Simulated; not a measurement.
Set up this calculation, as the native input.

```
Task                  : relaxation of cell and atoms
Functional            : PBE
Potentials or basis   : built-in PAW
Cutoff                : 420 eV (not typed: the program's choice for these potentials)
k mesh                : 4 × 4 × 3
Occupations           : fermi-dirac, width 0.05 eV
Spin                  : collinear spin, ferromagnetic start
Starting moments      : [0.0, 0.0, 0.0, 0.0, 4.0, 4.0, 1.0, 1.0, 0.0, 0.0, 0.0, 0.0, 0.0, 0.0, 0.0, 0.0, 0.0, 0.0, 0.0, 0.0] μB
Target pressure       : 20 GPa
Target pressure (GPa) : 20
```

The system is NaLaMnMoO6.

```
Na La Mn Mo O
1.0
     5.55735    0.00000    0.00000
     0.00000    5.59794    0.00000
    -0.06214    0.00000    8.02462
Na La Mn Mo O
2 2 2 2 12
Direct
  0.75008 0.51572 0.49924
  0.24992 0.01572 0.50076
  0.25715 0.95896 0.99937
  0.74285 0.45896 0.00063
  0.24767 0.48762 0.25607
  0.75233 0.98762 0.74393
  0.75559 0.99666 0.27090
  0.24441 0.49666 0.72910
  0.67335 0.97830 0.49061
  0.03402 0.81017 0.27726
  0.93353 0.28910 0.28026
  0.47817 0.20966 0.19922
  0.54435 0.73563 0.20079
  0.82956 0.01818 0.00392
  0.32665 0.47830 0.50939
  0.96598 0.31017 0.72274
  0.06647 0.78910 0.71974
  0.52183 0.70966 0.80078
  0.45565 0.23563 0.79921
  0.17044 0.51818 0.99608
```

The cell was built by a generator and needn't be a form met in nature.

The input as run:

input.yaml

```yaml
crystal:
  lattice:
    - [5.55735, 0.0, 0.0]
    - [0.0, 5.59794, 0.0]
    - [-0.06214, 0.0, 8.02462]
  atoms:
    - { symbol: Na, position: [0.75008, 0.51572, 0.49924] }
    - { symbol: Na, position: [0.24992, 0.01572, 0.50076] }
    - { symbol: La, position: [0.25715, 0.95896, 0.99937] }
    - { symbol: La, position: [0.74285, 0.45896, 0.00063] }
    - { symbol: Mn, position: [0.24767, 0.48762, 0.25607], spin: 4.0 }
    - { symbol: Mn, position: [0.75233, 0.98762, 0.74393], spin: 4.0 }
    - { symbol: Mo, position: [0.75559, 0.99666, 0.2709], spin: 1.0 }
    - { symbol: Mo, position: [0.24441, 0.49666, 0.7291], spin: 1.0 }
    - { symbol: O, position: [0.67335, 0.9783, 0.49061] }
    - { symbol: O, position: [0.03402, 0.81017, 0.27726] }
    - { symbol: O, position: [0.93353, 0.2891, 0.28026] }
    - { symbol: O, position: [0.47817, 0.20966, 0.19922] }
    - { symbol: O, position: [0.54435, 0.73563, 0.20079] }
    - { symbol: O, position: [0.82956, 0.01818, 0.00392] }
    - { symbol: O, position: [0.32665, 0.4783, 0.50939] }
    - { symbol: O, position: [0.96598, 0.31017, 0.72274] }
    - { symbol: O, position: [0.06647, 0.7891, 0.71974] }
    - { symbol: O, position: [0.52183, 0.70966, 0.80078] }
    - { symbol: O, position: [0.45565, 0.23563, 0.79921] }
    - { symbol: O, position: [0.17044, 0.51818, 0.99608] }
hamiltonian:
  xc: pbe
  pseudopotentials: { kind: paw }
magnetization:
  spin_polarized: true
kpoints:
  mp_grid: { grid: [4, 4, 3] }
scf:
  occupations: { method: fermi_dirac, width: 0.05 }
output:
  forces: true
  stress: true
  eigenvalues: true
relax:
  f_tol: 0.01
  max_steps: 40
  cell: { stress_tol: 0.05, p_target: 20.0 }
```

Potentials or basis: built-in PAW.

Launch:

```bash
$ dft run input.yaml --threads 8 --pin off --max-ram 20480MiB --backend cpu --events-out ev --progress --plain --runs-dir out
```

Results of the run:

```yaml
Relaxed_volume: 10.54 Å³/atom
Relaxed_cell: a = 5.328 Å, b = 5.291 Å, c = 7.476 Å, α = 90.00°, β = 90.09°, γ = 90.00°
Space_group_after_relaxing_to_0.05_Å: P2_1 (No. 4)
Energy_change_on_relaxing_the_enthalpy_is_what_falls: +83.9 meV/atom
Ionic_steps: 14
Pressure_after_relaxing: 20.0 GPa
Largest_force_after_relaxing: 0.010 eV/Å
Band_gap_on_the_k_mesh: none (metal or under the smearing width)
Net_moment: 2.23 μB per cell
Absolute_moment: 5.68 μB per cell
Site_moments: Na +0.00; La -0.01; Mn +1.53; Mo -0.39; O +0.04, +0.01, +0.00 μB
```

Caveat: the volume moved by over 15 %; the plane-wave basis is chosen anew once the cell has moved, so the energies of steps on either side of that aren't comparable; the pressure holds a Pulay correction of +0.7 GPa for the finite cutoff; semilocal functionals often make such compounds metallic where correlation or magnetic order opens a gap, which also shifts bond lengths; only a ferromagnetic start was run, and an antiferromagnetic order may lie lower in energy; the starting moments weren't kept.

Wall time 9 min on 8 threads of Arm Neoverse V2, on a shared host, peak memory 2.1 GiB.
